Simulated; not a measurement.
# ZnF2 (CaCl2 type): the cost of one run

Computed with an electronic-structure code (DFT PBEsol, scalar-relativistic, plane waves, PAW, unless a step's input says otherwise).

## 1. The starting structure

It takes space group Pnnm (No. 58, orthorhombic). Conventional cell: a = 4.612 Å, b = 4.751 Å, c = 3.065 Å, α = 90.00°, β = 90.00°, γ = 90.00°. Zn (site symmetry 2/m) has 6 F at 2.02 Å as nearest neighbours. Around F (site symmetry m) lie 3 Zn at 2.02 Å.

As a file:

```xyz
6
Lattice="4.6120 0.0000 0.0000 0.0000 4.7510 0.0000 0.0000 0.0000 3.0650" Properties=species:S:1:pos:R:3 pbc="T T T"
Zn    0.0000    0.0000    0.0000
Zn    2.3060    2.3755    1.5325
F     1.2683    1.5678    0.0000
F     3.3437    3.1832    0.0000
F     3.5743    0.8077    1.5325
F     1.0377    3.9433    1.5325
```

## 2. Cell and atoms relaxed at 5.4 GPa

input.yaml reads:

```yaml
crystal:
  lattice:
    - [4.612, 0.0, 0.0]
    - [0.0, 4.751, 0.0]
    - [0.0, 0.0, 3.065]
  atoms:
    - { symbol: Zn, position: [0.0, 0.0, 0.0] }
    - { symbol: Zn, position: [0.5, 0.5, 0.5] }
    - { symbol: F, position: [0.275, 0.33, 0.0] }
    - { symbol: F, position: [0.725, 0.67, 0.0] }
    - { symbol: F, position: [0.775, 0.17, 0.5] }
    - { symbol: F, position: [0.225, 0.83, 0.5] }
scf:
  occupations: { method: fixed }
output:
  forces: true
  stress: true
  eigenvalues: true
  write_density: true
  write_potential: true
  elf: true
  volumetric_format: npy
hamiltonian:
  xc: pbesol
basis:
  ecutwfc: 560
kpoints:
  mp_grid: { grid: [6, 6, 9] }
relax:
  f_tol: 0.002
  max_steps: 60
  cell: { stress_tol: 0.02, p_target: 5.4 }
```

Command:

```bash
> dft run input.yaml --threads 3 --pin off --max-ram 8192MiB --backend cpu --events-out ev --progress --plain --runs-dir out
```

Q: Estimate wall time and peak memory on 3 threads of Intel Xeon Platinum 8488C (Sapphire Rapids), shared host.

About 29 s, with a peak of 0.6 GiB.
